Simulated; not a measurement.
# ScMo: what a guessed cell relaxes into, part 2 of 2

The task: take a trial cell of ScMo to zero force and stress.

DFT PBE, scalar-relativistic, plane waves, PAW.

## 4. Spin check on a coarse mesh

The input, input.yaml:

```yaml
crystal:
  lattice:
    - [0.0, 2.7104415646, 2.7104415646]
    - [2.7104415646, 0.0, 2.7104415646]
    - [2.7104415646, 2.7104415646, 0.0]
  atoms:
    - { symbol: Sc, position: [0.0, 0.0, 0.0], spin: 1.0 }
    - { symbol: Mo, position: [0.5, 0.5, 0.5], spin: 1.0 }
basis:
  ecutwfc: 420
kpoints:
  mp_grid: { grid: [6, 6, 6] }
hamiltonian:
  xc: pbe
scf:
  occupations: { method: gaussian, width: 0.1 }
  lower_state_search: "off"
output:
  forces: true
  stress: true
  eigenvalues: true
  populations: true
magnetization:
  spin_polarized: true
```

Started as:

```sh
> dft run input.yaml --threads 1 --pin off --max-ram 2048MiB --backend cpu --events-out ev --progress --plain --runs-dir out
```

Log (excerpt; [...] marks lines left out):

```text
[...]
SCF converged after 16 iterations
Magnetization: 0.0000 μB (12.5000 up, 12.5000 down)
Absolute magnetization: 0.0000 μB (∫|ρ↑−ρ↓|, with the PAW one-centre terms)
Spin contamination: 0.0000 ħ² per cell (⟨S²⟩ above its minimum at these occupations)
Per-site moments (μB) at R_I (Å): [(1.2751424803681252e-6, 1.1180571453975001), (4.038680805539686e-6, 1.1180571453975001)]
Free energy (F): -7089.565571 eV
[...]
E sigma→0 (E₀):  -7089.557632 eV
Entropy (-TS):   -0.015878 eV (-7.939 meV/atom)
Fermi energy:    13.297659 eV
[...]
--- Forces (eV/Å), atoms counted from 1 ---
  atom   1  Sc    -0.00000000    -0.00000000     0.00000000
  atom   2  Mo     0.00000000     0.00000000    -0.00000000
[...]
--- Stress (GPa, compression-positive) ---
        0.053402       0.000000       0.000000
        0.000000       0.053402       0.000000
        0.000000       0.000000       0.053402
  P = ⅓ Tr σ = 0.0534 GPa (0.534 kbar)
--- Band table (eV; the first three rows and the last of 32) ---
  k-point 0 ↑: bands = ["-46.7051", "-34.9939", "-20.8493", "-20.8493", "-20.8493", "-13.6467", "-13.6467", "-13.6467", "8.1481", "11.6164", "11.6164", "11.7319", "11.7319", "11.7319", "18.3667", "18.3667", "18.3667", "20.0131"]
[...]
--- Löwdin populations: 2 sites ---
  site symbol       q [e]    m [muB]
     0     Sc     10.5746     0.0000
     1     Mo     14.3175     0.0000
  spilling = 0.004318 (of n_electrons = 25.000000)
```

Wall time 3.7 s (1 thread of Arm Neoverse V1, shared host); peak memory 0.29 GiB.

Per atom:

| atom | Löwdin electrons |
| --- | --- |
| Sc1 | 10.57 |
| Mo2 | 14.32 |

The same cell is solved with trial moments on Mo and Sc. The largest site moment that stays is 0.00 μB and the cell's total 0.00 μB. The workflow keeps spin only above 0.25 μB on a site, so the next run goes without spin.

## 5. Relaxation on the finer mesh

The end of the coarse run is made exact in the group found at a tolerance of 0.06 Å and reduced to its primitive cell.

The input, input.yaml:

```yaml
crystal:
  lattice:
    - [0.0, 2.7104415646, 2.7104415646]
    - [2.7104415646, 0.0, 2.7104415646]
    - [2.7104415646, 2.7104415646, 0.0]
  atoms:
    - { symbol: Sc, position: [0.0, 0.0, 0.0] }
    - { symbol: Mo, position: [0.5, 0.5, 0.5] }
basis:
  ecutwfc: 420
kpoints:
  mp_grid: { grid: [18, 18, 18] }
hamiltonian:
  xc: pbe
scf:
  occupations: { method: gaussian, width: 0.1 }
output:
  forces: true
  stress: true
  eigenvalues: true
relax:
  adjacent_minimum: "off"
  f_tol: 0.01
  max_steps: 80
  cell: { stress_tol: 0.05 }
```

Started as:

```sh
> dft run input.yaml --threads 1 --pin off --max-ram 2048MiB --backend cpu --events-out ev --progress --plain --runs-dir out
```

Log (excerpt; [...] marks lines left out):

```text
Warning: RAYON_NUM_THREADS=1 ignored (pool sized by the plan → 1); use --threads N
[...]
[... 4 set-up lines as earlier in the session ...]
[...]
Crystal: 2 atoms, lattice volume = 39.824 Å³
Basis set: ecut = 420 eV, 749 PW (Γ), exchange–correlation on 54×54×54 points (8 copies of the dense FFT grid, shifted against one another)
Bands: 17, of which v1, the nominal top of the filled ones, is band 13 counted from 1 (12 counted from 0)
[... 1 set-up line as earlier in the session ...]
Space group: Fm-3m (ITA 225), of the structure as read, at distance tolerance 3.4e-5 Å
k-points: 195 of 5832
[...]
SCF iter   1: F=—  HF=-7089.582456 eV  |F-HF|=—  |Δ(HF+E_count)|=         —  Δρ=1.38e-2  dr2=1.03e-1  ethr=1.77e-3  ⟨swp⟩=4.4  Hψ=13654  notcnv=0
[...]
       -0.000000      -0.003009       0.000000
       -0.000000      -0.000000      -0.003009
  P = ⅓ Tr σ = -0.0030 GPa (-0.030 kbar)
--- Band table (eV; the first three rows and the last of 195) ---
  k-point 0: bands = ["-46.8197", "-35.1009", "-20.9608", "-20.9608", "-20.9608", "-13.7529", "-13.7529", "-13.7529", "8.0582", "11.5327", "11.5327", "11.6493", "11.6493", "11.6493", "18.2380", "18.2380", "18.2380"]
[...]
--- Relaxed structure (3 steps of the walk, 3 accepted, 1 SCFs on fresh bases) ---
  F+E_penalty+E_count = -7089.56875190 eV   max|allowed force component| = 1.173e-28 eV/Å   (the final SCF, on the basis selected at the relaxed cell)
  cell:  # Å, volume = 40.0735 Å³
    - [-5.22283234098781e-34, 2.7160781153324383, 2.7160781153324383]
    - [2.7160781153324383, -5.859829852369587e-34, 2.7160781153324383]
    - [2.7160781153324383, 2.7160781153324383, -8.662208463192332e-34]
  atoms:
    - { symbol: Sc, position: [1.2952907159621588e-36, -7.401661234534933e-37, -2.2204983701558342e-36] }
    - { symbol: Mo, position: [0.49999999999999994, 0.49999999999999994, 0.49999999999999994] }
```

Wall time 30 s (1 thread of Arm Neoverse V1, shared host); peak memory 0.42 GiB.

The steps of the relaxation:

```csv
step,energy from step 1 (eV/cell),largest force component (eV/Å),pressure (GPa),volume (Å³)
1,0.0000,0.0000,0.54,39.82
2,-0.0002,0.0000,-0.29,40.21
3,-0.0004,0.0000,0.00,40.07
4,-0.0004,0.0000,0.00,40.07
```

Step 1 is the start. Step 4 repeats the geometry before it on a plane-wave basis chosen anew for that cell, so its energy need not be comparable with the rows above.

Lengths and angles in the start's conventional setting:

|  | before | after | change |
| --- | --- | --- | --- |
| a (Å) | 5.421 | 5.432 | +0.2 % |
| b (Å) | 5.421 | 5.432 | +0.2 % |
| c (Å) | 5.421 | 5.432 | +0.2 % |
| volume (Å³/atom) | 19.91 | 20.04 | +0.6 % |
| shortest distance (Å) | 2.710 | 2.716 | +0.2 % |
| space group (0.01 Å) | Fm-3m | Fm-3m | same |

Forces and stress were held to the start's 48 operations: a distortion of lower symmetry was not tested.

## 6. Changing settings: xc rpbe, ecutwfc left out

Edit input.yaml of step 5 so:

```diff
@@ -8,4 +8,2 @@
     - { symbol: Mo, position: [0.5, 0.5, 0.5] }
-basis:
-  ecutwfc: 420
 kpoints:
@@ -13,3 +11,3 @@
 hamiltonian:
-  xc: pbe
+  xc: rpbe
 scf:
@@ -18,4 +16,4 @@
   forces: true
+  eigenvalues: true
   stress: true
-  eigenvalues: true
 relax:
```

Started as:

```sh
> dft run input.yaml --threads 1 --pin off --max-ram 2048MiB --backend cpu --events-out ev --progress --plain --runs-dir out
```

Log (excerpt; [...] marks lines left out):

```text
Warning: RAYON_NUM_THREADS=1 ignored (pool sized by the plan → 1); use --threads N
[...]
[... 3 set-up lines as earlier in the session ...]
Functional definition: RPBE
[...]
Crystal: 2 atoms, lattice volume = 39.824 Å³
Basis set: ecut = 420 eV, 749 PW (Γ), exchange–correlation on 54×54×54 points (8 copies of the dense FFT grid, shifted against one another)
Bands: 17, of which v1, the nominal top of the filled ones, is band 13 counted from 1 (12 counted from 0)
[... 2 set-up lines as earlier in the session ...]
k-points: 195 of 5832
[...]
SCF iter   1: F=—  HF=-7100.912222 eV  |F-HF|=—  |Δ(HF+E_count)|=         —  Δρ=1.68e-2  dr2=1.60e-1  ethr=1.77e-3  ⟨swp⟩=4.5  Hψ=13658  notcnv=0
[...]
       -0.000650      -0.000000      -0.000000
       -0.000000      -0.000650      -0.000000
       -0.000000      -0.000000      -0.000650
  P = ⅓ Tr σ = -0.0006 GPa (-0.006 kbar)
--- Band table (eV; the first three rows and the last of 195) ---
  k-point 0: bands = ["-47.2347", "-35.7225", "-21.3746", "-21.3746", "-21.3746", "-14.3008", "-14.3008", "-14.3008", "7.7347", "11.2234", "11.2234", "11.3636", "11.3636", "11.3636", "17.6934", "17.6934", "17.6934"]
[...]
--- Relaxed structure (4 steps of the walk, 4 accepted, 1 SCFs on fresh bases) ---
  F+E_penalty+E_count = -7100.90506535 eV   max|allowed force component| = 6.163e-30 eV/Å   (the final SCF, on the basis selected at the relaxed cell)
  cell:  # Å, volume = 41.3289 Å³
    - [1.7069496310200225e-33, 2.7441505289258217, 2.7441505289258217]
    - [2.7441505289258217, 1.057289696825835e-33, 2.7441505289258217]
    - [2.7441505289258217, 2.7441505289258217, 1.0827665569903131e-33]
  atoms:
    - { symbol: Sc, position: [1.4433239405195683e-35, -1.1102491850159848e-35, -1.332299022025375e-35] }
    - { symbol: Mo, position: [0.5, 0.5, 0.5] }
```

Run time: 38 s. Hardware: 1 thread of Arm Neoverse V1, shared host; peak memory 0.43 GiB.

| run | ending | energy change | pressure (GPa) | gap (eV) | force (eV/Å) | cycles | time |
| --- | --- | --- | --- | --- | --- | --- | --- |
| step 5 | converged | - | 0.0 | 0.00 | 0.00 | - | 30 s |
| variant | converged | not comparable | 0.0 | 0.00 | 0.00 | - | 38 s |

After a change of functional the difference of the totals has no physical meaning; the final volume goes from 40.07 to 41.33 Å³.

## 7. Results

The summary covers parts 1 to 2. Changes of volume or cell count from the first structure of part 1.

| quantity | value |
| --- | --- |
| symmetry at the end (tolerance 0.05 Å) | space group Fm-3m (No. 225) |
| conventional cell | a = 5.432 Å, b = 5.432 Å, c = 5.432 Å, α = 90.00°, β = 90.00°, γ = 90.00° |
| volume | 20.04 Å³/atom |
| energy over the elements | +1.14 eV/atom |
| gap on the mesh | none (metal) |

What this shows: The space group Fm-3m (No. 225) is kept, and the volume per atom grows by 20.7 % from the first guess. The formation energy is positive, so the separate elements lie lower. No finished test with a distortion of lower symmetry is shown, so the end may be a saddle point. Other magnetic orders were not searched.
